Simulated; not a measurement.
# U-revPBE/cc-pVTZ run of MgH (SMILES [MgH])

Aim: the electronic atomisation energy of MgH at U-revPBE/cc-pVTZ, from 3 runs. 

The results are computed with an electronic-structure code.

31 further runs of the same task are left out: 31 set aside as unsound or not needed.

**1. Starting point**

MgH has 2 atoms, charge 0, and is taken as a doublet. As SMILES, `[MgH]`. The shape is that of a PBE0-D4/def2-TZVP optimisation.

Bond lengths: Mg1–H2 1.743 Å.

**2. The energy at U-revPBE/cc-pVTZ**

The input, job.yaml:

```yaml
crystal:
  periodic: [false, false, false]
  atoms:
    - {symbol: Mg, position_ang: [-0.742670, 0.243830, -0.385720]}
    - {symbol: H, position_ang: [0.742670, -0.243830, 0.385720]}
basis:
  gaussian: {orbitals: cc-pVTZ}
magnetization: {spin_polarized: true, initial_magnetization: 1}
hamiltonian: {xc: {name: revPBE}}
accuracy: high
output: {orbitals: {seedname: orbitals}}
```

Run with:

```bash
dft run job.yaml --threads 1 --pin off --max-ram 3480MiB --events-out events.jsonl --progress --plain --runs-dir runs
```

Output:

```text
Warning: RAYON_NUM_THREADS=1 ignored (pool sized by the plan → 1); use --threads N
Functional definition: revPBE
  name "revPBE"
  parameter kappa = 1.245
  parameter beta = 0.06672455060314922
  exchange = pbe_x(kappa = kappa, mu = beta*pi^2/3)
  correlation = pbe_c(beta = beta)
602 factors; integrals over basis functions are off by at most 3.8e-9 eV
mean field evaluation 1: about -5456.9177 eV, gradient 1.1e1 eV
mean field evaluation 2: about -5455.0980 eV, gradient 1.4e1 eV
mean field evaluation 4: about -5458.2200 eV, gradient 1.8e-1 eV
mean field evaluation 8: about -5458.2177 eV, gradient 8.7e-3 eV
mean field evaluation 16: about -5458.2177 eV, gradient 6.1e-8 eV
mean field -5458.21766860 eV, -200.5857996082 hartree, gradient 7.0e-8 eV, S^2 0.752797; 0 other end points of the search recorded, 0 dependent functions left out
reference -5458.21767288 eV, -200.5857997653 hartree; 7, 6 occupied and 41, 42 virtual orbitals, 602 factors
Total energy: -5458.21767288 eV, -200.5857997653 hartree
```

Run time: 2.7 s. Hardware: 1 thread of Arm Neoverse V1, shared host; peak memory 0.12 GiB.

**3. The H atom, same level**

The input, molecule.yaml:

```yaml
crystal:
  periodic: [false, false, false]
  atoms:
    - symbol: H
      position_ang: [0.000000, 0.000000, 0.000000]
basis:
  gaussian: {orbitals: cc-pVTZ}
magnetization: {spin_polarized: true, initial_magnetization: 1}
hamiltonian: {xc: {name: revPBE}}
accuracy: high
```

Run the same way, it converges to -0.50413 Eh (log not shown).

**4. The Mg atom, same level**

The input, input.yaml:

```yaml
crystal:
  periodic: [false, false, false]
  atoms:
    - symbol: Mg
      position_ang: [0.000000, 0.000000, 0.000000]
basis:
  gaussian: {orbitals: cc-pVTZ}
hamiltonian: {xc: {name: revPBE}}
accuracy: high
```

Run the same way, it converges to -200.02969 Eh (log not shown).

**5. Outcome**

Level: U-revPBE/cc-pVTZ.

| quantity | value |
| --- | --- |
| molecule: total energy | -200.58580 Eh |
| molecule: HOMO energy (highest over α and β) | -4.10 eV |
| molecule: LUMO energy (lowest over α and β) | -2.75 eV |
| molecule: ⟨S²⟩ | 0.753 |
| H atom: total energy | -0.50413 Eh |
| H atom: ⟨S²⟩ | 0.750 |
| Mg atom: total energy | -200.02969 Eh |
| electronic atomisation energy | 1.415 eV |

**Reading.** Taking the molecule apart into free atoms costs 1.41 eV (136 kJ/mol), before zero-point energy and without spin-orbit coupling.
